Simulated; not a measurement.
# Zr8CN4O: the cost of one run

Computed with an electronic-structure code (DFT PBE+D3(BJ), scalar-relativistic, plane waves, PAW, unless a step's input says otherwise).

4 further runs of the same task are left out: 4 set aside as unsound or not needed.

### Step 1. The system as given

It takes space group P-3m1 (No. 164, trigonal). The conventional cell has a = 3.217 Å, b = 3.217 Å, c = 30.000 Å, α = 90.00°, β = 90.00°, γ = 120.00°. Around Zr (site symmetry 3m) lie 3 N at 2.24 Å. N (site symmetry -3m) is surrounded by 6 Zr at 2.24 Å.

Coordinates:

```
Zr N
1.0
     3.21740    0.00000    0.00000
    -1.60870    2.78635    0.00000
     0.00000    0.00000   30.00000
Zr N
2 1
Direct
  0.33333 0.66667 0.54159
  0.66667 0.33333 0.45841
  0.00000 0.00000 0.50000
```

This sheet was relaxed beforehand with the same method; its gap on the mesh is none (metal).

### Step 3. The grid

Atoms count from 1 in the order of the input.

CO (O end down) is moved over the surface cell at a fixed height above a rigid substrate; the origin of the map has the adsorbate above Zr1; the height is held at 2.70 Å.

First coordinate, position of O13 along the first surface vector, from above Zr1: 6 values from 0.000 to 0.833, periodic. Second coordinate, position of O13 along the second surface vector, from above Zr1: 6 values from 0.000 to 0.833, periodic.

Nothing else is relaxed. Points are written as (first, second).

The two vectors of the plane (Å): (3.217, 0.000, 0.000); (-1.609, 2.786, 0.000).

(The set-up runs are not shown.)

### Step 4. Grid point (0/6, 0/6) of the map's two axes

input.yaml

```yaml
crystal:
  lattice:
    - [6.4348066837, 0.0, 0.0]
    - [-3.2174033418, 5.5727060565, 0.0]
    - [0.0, 0.0, 21.245502716]
  atoms:
    - { symbol: Zr, position: [0.1666666667, 0.3333333333, 0.3057354209] }
    - { symbol: Zr, position: [0.1666666667, 0.8333333333, 0.3057354209] }
    - { symbol: Zr, position: [0.6666666667, 0.3333333333, 0.3057354209] }
    - { symbol: Zr, position: [0.6666666667, 0.8333333333, 0.3057354209] }
    - { symbol: Zr, position: [0.3333333333, 0.1666666667, 0.1882751401] }
    - { symbol: Zr, position: [0.3333333333, 0.6666666667, 0.1882751401] }
    - { symbol: Zr, position: [0.8333333333, 0.1666666667, 0.1882751401] }
    - { symbol: Zr, position: [0.8333333333, 0.6666666667, 0.1882751401] }
    - { symbol: "N", position: [0.0, 0.0, 0.2470052805] }
    - { symbol: "N", position: [0.0, 0.5, 0.2470052805] }
    - { symbol: "N", position: [0.5, 0.0, 0.2470052805] }
    - { symbol: "N", position: [0.5, 0.5, 0.2470052805] }
    - { symbol: O, position: [0.1666666667, 0.3333333333, 0.4328211405] }
    - { symbol: C, position: [0.1666666667, 0.3333333333, 0.4869502433] }
basis:
  ecutwfc: 420
kpoints:
  mp_grid: { grid: [6, 6, 1] }
hamiltonian:
  xc: pbe
  pseudopotentials: { kind: paw, paw: { folder: soft_1 } }
  dispersion: d3bj
scf:
  occupations: { method: gaussian, width: 0.1 }
output:
  forces: true
  eigenvalues: true
  write_density: true
  write_potential: true
  elf: true
  volumetric_format: npy
efield:
  axis: 3
  dipole_correction: true
  ramp_width: 0.04
```

On the command line:

```bash
$ dft run input.yaml --threads 1 --pin off --max-ram 3072MiB --backend cpu --events-out ev --progress --plain --runs-dir out
```

**Question.** How long does this run take on 1 thread of Arm Neoverse N1, shared host, and how much memory does it need?

About 1.9 min, with a peak of 0.92 GiB.
